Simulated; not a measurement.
# HoAl3Br: what a guessed cell relaxes into

Aim: relax a trial structure of HoAl3Br and see where it ends.

Program: an electronic-structure code. Level of theory: DFT PBE, scalar-relativistic, plane waves, PAW; 4f electrons in the core of a trivalent norm-conserving potential. These are calculated values, not measurements.

### 1 Starting point

The structure is cubic, space group Pm-3m (No. 221). Conventional cell: a = 4.922 Å, b = 4.922 Å, c = 4.922 Å, α = 90.00°, β = 90.00°, γ = 90.00°. Around Ho (site symmetry m-3m) lie 6 Al at 2.46 Å. Al (site symmetry 4/mmm) is surrounded by 2 Ho at 2.46 Å and 8 Al at 3.48 Å and 4 Br at 3.48 Å. Br (site symmetry m-3m) has 12 Al at 3.48 Å in its first shell of neighbours.

As a file:

```
Ho Al Br
1.0
     4.92195    0.00000    0.00000
     0.00000    4.92195    0.00000
     0.00000    0.00000    4.92195
Ho Al Br
1 3 1
Direct
  0.50000 0.50000 0.50000
  0.00000 0.50000 0.50000
  0.50000 0.00000 0.50000
  0.50000 0.50000 0.00000
  0.00000 0.00000 0.00000
```

The cell is invented: random cell by space group and Wyckoff sites (Pm-3m, No. 221). Its size is a rough estimate.

### 2 A first look at the guess

Contents of input.yaml:

```yaml
crystal:
  lattice:
    - [4.92195411, 0.0, 0.0]
    - [0.0, 4.92195411, 0.0]
    - [0.0, 0.0, 4.92195411]
  atoms:
    - { symbol: Ho, position: [0.5, 0.5, 0.5] }
    - { symbol: Al, position: [0.0, 0.5, 0.5] }
    - { symbol: Al, position: [0.5, 0.0, 0.5] }
    - { symbol: Al, position: [0.5, 0.5, 0.0] }
    - { symbol: Br, position: [0.0, 0.0, 0.0] }
basis:
  ecutwfc: 690
kpoints:
  mp_grid: { grid: [4, 4, 4] }
hamiltonian:
  xc: pbe
  pseudopotentials:
    kind: paw
    paw: { Ho: "pseudopotentials/pbe/nc/lanthanide_3plus/Ho.nc.paw" }
scf:
  occupations: { method: gaussian, width: 0.1 }
  lower_state_search: "off"
output:
  forces: true
  stress: true
  eigenvalues: true
```

On the command line:

```bash
$ dft run input.yaml --threads 1 --pin off --max-ram 2560MiB --backend cpu --events-out ev --progress --plain --runs-dir out
```

The program printed, shortened:

```text
[...]
SCF converged after 12 iterations
Free energy (F): -5589.560496 eV
[...]
E sigma→0 (E₀):  -5589.528094 eV
Entropy (-TS):   -0.064803 eV (-12.961 meV/atom)
Fermi energy:    6.334599 eV
[...]
--- Forces (eV/Å), atoms counted from 1 ---
  atom   1  Ho     0.00000000    -0.00000000    -0.00000000
  atom   2  Al    -0.00000000    -0.00000000     0.00000000
  atom   3  Al     0.00000000    -0.00000000     0.00000000
  atom   4  Al     0.00000000     0.00000000    -0.00000000
  atom   5  Br    -0.00000000    -0.00000000    -0.00000000
[...]
--- Stress (GPa, compression-positive) ---
       16.538878       0.000000       0.000000
        0.000000      16.538878       0.000000
        0.000000       0.000000      16.538878
  P = ⅓ Tr σ = 16.5389 GPa (165.389 kbar)
--- Band table (eV; the first three rows and the last of 10) ---
  k-point 0: bands = ["-41.2628", "-16.5930", "-16.5930", "-16.5930", "-8.7702", "-0.2675", "2.5735", "2.5735", "2.7738", "2.7738", "2.7738", "7.3646", "7.3646", "7.3646", "7.6449", "7.6449", "7.6449", "9.6937", "9.6937"]
[...]
```

Run time: 9 s. Hardware: 1 thread of Intel Xeon at 2.50GHz (Skylake/Cascade Lake), shared host; peak memory 0.41 GiB.

The probe gives pressure 16.5 GPa, largest force 0.00 eV/Å, gap on this mesh none (metal). A guess like this is first relaxed loosely on the coarse mesh.

[end of part 1 of 3]
